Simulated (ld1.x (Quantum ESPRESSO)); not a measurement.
# Pseudopotential generation for caesium: PAW, PBEsol

Do these settings give a usable potential? It is generated, then checked for transferability, scattering, ghosts and hardness.

Program: ld1.x (Quantum ESPRESSO) 7.5. Reference atom: PBEsol, scalar-relativistic, spherical and spin-unpolarised. All values are calculated.

### Step 1. Settings

The settings as typed:

| Property | Result |
| --- | --- |
| element | caesium (Cs, Z = 55) |
| type | PAW |
| frozen core | [Xe] |
| valence charge | 1 |
| reference configuration | 5d1 6s0 6p0 |
| partial waves | 6s (bound, empty): rcut 3.90, rcutus 4.75 bohr; 6s channel at 0.85 Ry: rcut 3.90, rcutus 4.75 bohr; 6p (bound, empty): rcut 2.80, rcutus 3.90 bohr; 6p channel at 2.35 Ry: rcut 2.80, rcutus 3.90 bohr; 5d (bound): rcut 3.40, rcutus 4.70 bohr; 5d channel at 0.95 Ry: rcut 3.40, rcutus 4.70 bohr |
| local potential | all-electron potential smoothed inside 2.95 bohr (lloc = -2) |
| core correction | Bessel-smoothed model core, default radius (core density twice the valence density) |
| augmentation charge | BESSEL, radius 2.75 bohr |

The outer shells as boxes (Hund's rule for the drawing; the calculation is spin-unpolarised):

```
[Xe] core
5d [↑ ][  ][  ][  ][  ]
6s [  ]
6p [  ][  ][  ]
```

### Step 2. The generation run

The input, Cs.in:

```
 &input
   title='Cs', zed=55., rel=1, dft='PBESOL', iswitch=3,
   config='[Xe] 5d1 6s0 6p0',
   nld=3, rlderiv=5.15, eminld=-2.0, emaxld=5.0, deld=0.02
 /
 &inputp
   pseudotype=3, lpaw=.true., tm=.true., lloc=-2, rcloc=2.95,
   nlcc=.true., new_core_ps=.true.,
   which_augfun='BESSEL', rmatch_augfun=2.75,
   file_pseudopw='Cs.UPF', file_wfcaegen='ae.wfc', file_wfcncgen='nc.wfc', file_beta='beta', file_chi='chi', file_wfcusgen='us.wfc'
 /
6
6S  1  0   0.00   0.00  3.90  4.75  0.0
6S  1  0   0.00   0.85  3.90  4.75  0.0
6P  2  1   0.00   0.00  2.80  3.90  0.0
6P  2  1   0.00   2.35  2.80  3.90  0.0
5D  3  2   1.00   0.00  3.40  4.70  0.0
5D  3  2   0.00   0.95  3.40  4.70  0.0
 &test
   configts(1)='5d1 6s0 6p0'
 /
```

Run with:

```bash
$ ld1.x < Cs.in > Cs.out
```

Output in Cs.out (without the banner and most projector matrices):

```text
     Program LD1 v.7.5
     --------------------------- All-electron run ----------------------------

     Cs
     scalar relativistic calculation

     atomic number is 55.00
     dft =PBESOL   lsd =0 sic =0 latt =0  beta=0.20 tr2=1.0E-14
     Exchange-correlation= PBESOL
                           (   1   4  10   8   0   0   0)
     mesh =1251 r(mesh) = 101.25750 a.u. xmin = -7.00 dx = 0.01250
     1 Ry =  13.60569312 eV, c = 137.03599908

     n l     nl                  e(Ry)          e(Ha)          e(eV)
     1 0     1S 1( 2.00)     -2630.0215     -1315.0108    -35783.2657
     2 0     2S 1( 2.00)      -412.5822      -206.2911     -5613.4667
     2 1     2P 1( 6.00)      -370.1592      -185.0796     -5036.2727
     3 0     3S 1( 2.00)       -85.7714       -42.8857     -1166.9798
     3 1     3P 1( 6.00)       -72.1216       -36.0608      -981.2646
     4 0     4S 1( 2.00)       -16.1874        -8.0937      -220.2412
     4 1     4P 1( 6.00)       -11.8221        -5.9111      -160.8479
     3 2     3D 1(10.00)       -52.0749       -26.0375      -708.5156
     5 0     5S 1( 2.00)        -1.9832        -0.9916       -26.9827
     5 1     5P 1( 6.00)        -1.0117        -0.5058       -13.7644
     4 2     4D 1(10.00)        -5.4697        -2.7349       -74.4196
     5 2     5D 1( 1.00)        -0.0422        -0.0211        -0.5739
     6 0     6S 1( 0.00)        -0.1602        -0.0801        -2.1802
     6 1     6P 1( 0.00)        -0.0696        -0.0348        -0.9473

     final scf error:  8.3E-15 reached in  38 iterations

     Etot =  -15567.491366 Ry,   -7783.745683 Ha, -211806.510227 eV

     Ekin =   16401.382085 Ry,    8200.691043 Ha,  223152.171445 eV
     Encl =  -37678.466101 Ry,  -18839.233050 Ha, -512641.647111 eV
     Eh   =    6087.287954 Ry,    3043.643977 Ha,   82821.771853 eV
     Exc  =    -377.695305 Ry,    -188.847653 Ha,   -5138.806414 eV

     normalization and overlap integrals

     s(1S/1S) =  1.000000  <r> =   0.0261  <r2> =    0.0009  r(max) =   0.0169
     s(2S/2S) =  1.000000  <r> =   0.1122  <r2> =    0.0148  r(max) =   0.0947
     s(2P/2P) =  1.000000  <r> =   0.0982  <r2> =    0.0118  r(max) =   0.0765
     s(3S/3S) =  1.000000  <r> =   0.2992  <r2> =    0.1023  r(max) =   0.2739
     s(3P/3P) =  1.000000  <r> =   0.2971  <r2> =    0.1024  r(max) =   0.2672
     s(4S/4S) =  1.000000  <r> =   0.6949  <r2> =    0.5451  r(max) =   0.6409
     s(4P/4P) =  1.000000  <r> =   0.7396  <r2> =    0.6226  r(max) =   0.6738
     s(3D/3D) =  1.000000  <r> =   0.2736  <r2> =    0.0885  r(max) =   0.2215
     s(5S/5S) =  1.000000  <r> =   1.7411  <r2> =    3.4197  r(max) =   1.5375
     s(5P/5P) =  1.000000  <r> =   2.0879  <r2> =    4.9787  r(max) =   1.7863
     s(4D/4D) =  1.000000  <r> =   0.8369  <r2> =    0.8159  r(max) =   0.7172
     s(5D/5D) =  1.000000  <r> =   6.8494  <r2> =   61.6328  r(max) =   3.2959
     s(6S/6S) =  1.000000  <r> =   5.8620  <r2> =   39.6536  r(max) =   4.6770
     s(6P/6P) =  1.000000  <r> =   8.6887  <r2> =   86.0369  r(max) =   7.5208

     ------------------------ End of All-electron run ------------------------

     --------------------- Generating PAW atomic setup --------------------

      Generating local potential from pseudized AE potential:
      Matching radius rcloc =   2.9500
      Enforcing V''(0)=0 (lloc=-2)

      Local pseudo, rcloc= 2.982 Estimated cut-off energy=     3.55 Ry

      Computing core charge for nlcc:

       r > 4.03 : true rho core
      Core charge pseudized with two Bessel functions
      Integrated core pseudo-charge :   3.99
      Wfc-us  6S rcutus= 4.795  Estimated cut-off energy=     5.38 Ry
      Wfc-us  6S rcutus= 4.795  Estimated cut-off energy=     4.20 Ry
      Wfc-us  6P rcutus= 3.926  Estimated cut-off energy=    10.65 Ry
      Wfc-us  6P rcutus= 3.926  Estimated cut-off energy=     8.36 Ry
      Wfc-us  5D rcutus= 4.677  Estimated cut-off energy=     5.11 Ry
      Wfc-us  5D rcutus= 4.677  Estimated cut-off energy=     4.89 Ry

     Required augmentation: BESSEL   radius:    2.750000
     Suggested rho cutoff for augmentation:  12.97 Ry

     Estimated PAW energy = -377.579251 Ryd

     The PAW screened D coefficients
     0.76403    -0.47457     0.00000     0.00000     0.00000     0.00000
    -0.47457     0.36866     0.00000     0.00000     0.00000     0.00000
     0.00000     0.00000    -0.09652    -0.11590     0.00000     0.00000
     0.00000     0.00000    -0.11590     0.35851     0.00000     0.00000
     0.00000     0.00000     0.00000     0.00000    -0.02662     0.00554
     0.00000     0.00000     0.00000     0.00000     0.00554     0.14510

     The PAW descreened D coefficients (US)
    -1.02871     0.39741     0.00000     0.00000     0.00000     0.00000
     0.39741     0.27834     0.00000     0.00000     0.00000     0.00000
     0.00000     0.00000    -0.43995     0.13457     0.00000     0.00000
     0.00000     0.00000     0.13457     0.54209     0.00000     0.00000
     0.00000     0.00000     0.00000     0.00000     0.17161     0.32856
     0.00000     0.00000     0.00000     0.00000     0.32856     0.51617

     ------------------- End of pseudopotential generation -------------------

     [... the all-electron block is printed once more ...]


     Computing logarithmic derivative in   5.13683

       Warning: n=1, l=0 expected 0 nodes, found 1
       Setting wfc to zero for this iteration
       (This warning will only be printed once per wavefunction)

       Zero norm: self consistency problem; state:  2 (l=  0, j=0.0)

       Warning: n=2, l=1 expected 0 nodes, found 1
       Setting wfc to zero for this iteration
       (This warning will only be printed once per wavefunction)

       Zero norm: self consistency problem; state:  3 (l=  1, j=0.0)
     Computing logarithmic derivative in   5.13683
     Computing the partial wave expansion
     R is outside the sphere for l=    0 j= 0.00
     R is outside the sphere for l=    0 j= 0.00
     R is outside the sphere for l=    1 j= 0.00
     R is outside the sphere for l=    1 j= 0.00
     R is outside the sphere for l=    2 j= 0.00
     R is outside the sphere for l=    2 j= 0.00

     ---------------------- Testing the pseudopotential ----------------------

     Cs
     scalar relativistic calculation

     atomic number is 55.00   valence charge is  1.00
     dft = SLA  PW   PSX  PSC   lsd =0 sic =0 latt =0  beta=0.20 tr2=1.0E-14
     mesh =1251 r(mesh) = 101.25750 xmin = -7.00 dx = 0.01250

     n l     nl             e AE (Ry)        e PS (Ry)    De AE-PS (Ry)
     3 2     5D   1( 1.00)       -0.04218       -0.04218        0.00000
     1 0     6S   1( 0.00)       -0.16024       -0.16024        0.00000
     2 1     6P   1( 0.00)       -0.06963       -0.06963        0.00000

     eps = 4.4E-16  iter =  3

     Etot =  -15567.491366 Ry,   -7783.745683 Ha, -211806.510227 eV
     Etotps =  -377.579250 Ry,    -188.789625 Ha,   -5137.227410 eV

     Ekin =       0.987057 Ry,       0.493529 Ha,      13.429597 eV
     Encl =      -1.007489 Ry,      -0.503744 Ha,     -13.707582 eV
     Ehrt =       0.136485 Ry,       0.068243 Ha,       1.856979 eV
     Ecxc =    -377.695304 Ry,    -188.847652 Ha,   -5138.806404 eV
     (Ecc =      -2.121379 Ry,      -1.060690 Ha,     -28.862834 eV)

     ---------------------- End of pseudopotential test ----------------------
```

Wall time 1.2 s (1 thread of Neoverse-V1, shared host). (Generation and the later configuration tests together.)

All-electron and pseudo partial waves u(r) = r·R(r), from the program's wave files:

| r (bohr) | 6p AE | 6p PS | 5d AE | 5d PS |
| --- | --- | --- | --- | --- |
| 0.238 | 0.0441 | 0.0229 | 0.0597 | 0.0005 |
| 0.475 | -0.0579 | 0.0856 | -0.0960 | 0.0039 |
| 0.712 | -0.0506 | 0.1736 | -0.1194 | 0.0126 |
| 0.950 | 0.0247 | 0.2668 | -0.0437 | 0.0284 |
| 1.188 | 0.0891 | 0.3436 | 0.0540 | 0.0519 |
| 1.425 | 0.1213 | 0.3869 | 0.1412 | 0.0828 |
| 1.662 | 0.1246 | 0.3883 | 0.2103 | 0.1195 |
| 1.900 | 0.1072 | 0.3485 | 0.2619 | 0.1601 |
| 2.137 | 0.0769 | 0.2766 | 0.2982 | 0.2014 |
| 2.375 | 0.0396 | 0.1863 | 0.3228 | 0.2410 |
| 2.612 | -0.0002 | 0.0935 | 0.3385 | 0.2761 |
| 2.850 | -0.0403 | 0.0097 | 0.3477 | 0.3049 |
| 3.088 | -0.0788 | -0.0581 | 0.3521 | 0.3262 |
| 3.325 | -0.1147 | -0.1089 | 0.3532 | 0.3399 |
| 3.562 | -0.1478 | -0.1471 | 0.3521 | 0.3468 |
| 3.800 | -0.1781 | -0.1781 | 0.3496 | 0.3484 |
| 4.037 | -0.2053 | -0.2053 | 0.3463 | 0.3465 |
| 4.275 | -0.2299 | -0.2299 | 0.3425 | 0.3427 |
| 4.512 | -0.2517 | -0.2517 | 0.3384 | 0.3385 |
| 4.750 | -0.2711 | -0.2711 | 0.3343 | 0.3343 |
| 4.988 | -0.2883 | -0.2883 | 0.3302 | 0.3302 |
| 5.225 | -0.3034 | -0.3034 | 0.3264 | 0.3264 |
| 5.462 | -0.3168 | -0.3168 | 0.3229 | 0.3229 |
| 5.700 | -0.3287 | -0.3287 | 0.3196 | 0.3196 |
| 5.938 | -0.3389 | -0.3389 | 0.3166 | 0.3166 |
| 6.175 | -0.3475 | -0.3475 | 0.3136 | 0.3136 |

### Step 3. Testing the new file in other configurations

The input, Cs.test.in:

```
 &input
   title='Cs', zed=55., rel=1, dft='PBESOL', iswitch=2,
   config='[Xe] 5d1 6s0 6p0'
 /
 &test
   file_pseudo='Cs.UPF', nconf=5,
   configts(1)='5d1 6s0 6p0',
   configts(2)='5d0 6s1 6p0',
   configts(3)='5d0 6s0.5 6p0',
   configts(4)='5d0 6s0 6p1',
   configts(5)='5d0.5 6s0.5 6p0'
 /
```

Run with:

```bash
$ ld1.x < Cs.test.in > Cs.test.out
```

Cs.test.out, the pseudopotential blocks, each with the warnings that came before it:

```text
     Warning: n=1, l=0 expected 0 nodes, found 1
     Warning: n=2, l=1 expected 0 nodes, found 1
     ---------------------- Testing the pseudopotential ----------------------

     Cs
     scalar relativistic calculation

     atomic number is 55.00   valence charge is  1.00
     dft =SLA  PW   PSX  PSC   lsd =0 sic =0 latt =0  beta=0.20 tr2=1.0E-14
     mesh =1251 r(mesh) = 101.25750 xmin = -7.00 dx = 0.01250

     n l     nl             e AE (Ry)        e PS (Ry)    De AE-PS (Ry)
     3 2     5D   1( 1.00)       -0.04218       -0.04218        0.00000
     1 0     6S   1( 0.00)       -0.16024       -0.16024        0.00000
     2 1     6P   1( 0.00)       -0.06963       -0.06963        0.00000

     eps = 2.7E-16  iter =  3

     Etot =  -15567.491366 Ry,   -7783.745683 Ha, -211806.510221 eV
     Etotps =  -377.579250 Ry,    -188.789625 Ha,   -5137.227410 eV

     Ekin =       0.987057 Ry,       0.493529 Ha,      13.429597 eV
     Encl =      -1.007489 Ry,      -0.503744 Ha,     -13.707582 eV
     Ehrt =       0.136485 Ry,       0.068243 Ha,       1.856979 eV
     Ecxc =    -377.695304 Ry,    -188.847652 Ha,   -5138.806404 eV
     (Ecc =      -2.121379 Ry,      -1.060690 Ha,     -28.862834 eV)

     ---------------------- End of pseudopotential test ----------------------
```

4 tests gave no usable energy difference (5d0 6s1 6p0; 5d0 6s0.5 6p0; 5d0 6s0 6p1; 5d0.5 6s0.5 6p0); the test run stopped with "negative rho".

### Step 4. Scattering by logarithmic derivatives

Taken from the files of the generation run. The phase is arctan(r·u′/u) with u = r·R, unwrapped, with energies in Ry. A pole is an energy at which the radial function vanishes at the test radius. The pseudo phase is shifted by a multiple of π to meet the all-electron one at the reference energy. Levels narrower than the energy grid can be missing from the poles. Left out: s, where the overlap operator is not positive , so their phases aren't trusted. The last column is the largest difference on the grid between −1 and +1 Ry.

| channel | radius (bohr) | reference (Ry) | poles AE | poles PS | window around the reference with phases within 0.05 rad (Ry) | largest difference near zero (rad) |
| --- | --- | --- | --- | --- | --- | --- |
| p | 5.14 | -0.07 | -1.00, 0.81, 3.25 | -0.44, 0.85, 3.32 | -0.4 to 1.7 | 3.111 |
| d | 5.14 | -0.04 | 0.17, 1.75, 4.38 | 0.17, 1.68, 4.00 | below 2.0 | 0.007 |

Phases (rad) along the scan:

| E (Ry) | p AE | p PS | d AE | d PS |
| --- | --- | --- | --- | --- |
| -2.00 | 1.425 | 1.426 | 1.433 | 1.432 |
| -1.52 | 1.399 | 1.402 | 1.412 | 1.411 |
| -1.04 | 1.184 | 1.360 | 1.377 | 1.377 |
| -0.56 | -1.849 | 1.244 | 1.300 | 1.299 |
| -0.08 | -2.276 | -2.276 | 0.353 | 0.353 |
| 0.40 | -4.471 | -4.448 | -1.788 | -1.792 |
| 0.88 | -4.735 | -4.721 | -3.643 | -3.645 |
| 1.36 | -4.889 | -4.869 | -4.598 | -4.604 |
| 1.84 | -5.808 | -5.694 | -4.731 | -4.755 |
| 2.32 | -7.647 | -7.646 | -4.840 | -5.003 |
| 2.80 | -7.795 | -7.792 | -5.298 | -7.540 |
| 3.28 | -7.858 | -7.850 | -7.602 | -7.772 |
| 3.76 | -7.911 | -7.891 | -7.779 | -7.834 |
| 4.24 | -7.996 | -7.936 | -7.841 | -7.872 |
| 4.72 | -8.462 | -8.009 | -7.886 | -7.907 |

### Step 5. Plane-wave convergence, by spherical Bessel functions

A separate test, outside the generator: the pseudo-atom's Hamiltonian at the reference potential is diagonalised in spherical Bessel functions j_l(qr) that vanish at 20 bohr, with q² up to the cutoff.

No cutoffs are read. The overlap operator is not positive in s (lowest eigenvalue -0.174), so the test is not defined there. Ghost test: ghost state, bound below the all-electron valence or empty levels of the same l: p at -6.1 eV (s not tested).

### Step 6. What came out

| quantity | value |
| --- | --- |
| cutoffs | not determined |
| bound ghosts | p at -6.06 eV |
| configuration tests | no usable energy difference |
| largest phase difference near zero energy, channels read | 3.111 rad |
| lowest eigenvalue of the overlap (Bessel basis) | -0.174 (s) |

What this shows: A bound ghost (p) makes it unfit for use: electrons can fall into a state that the atom doesn't have. The overlap operator is not positive definite in s, so a plane-wave run would break down once the basis is large enough. The test run broke off, so later configurations gave nothing; no test gave an energy difference. No cutoffs are read. Of the channels read, p scatters worst near zero energy, by up to 3.11 rad. A step near π is an extra or missing state, not a misfit of shape. The pseudo curves have a pole with no partner nearby in the atom's: p at -0.44 Ry.
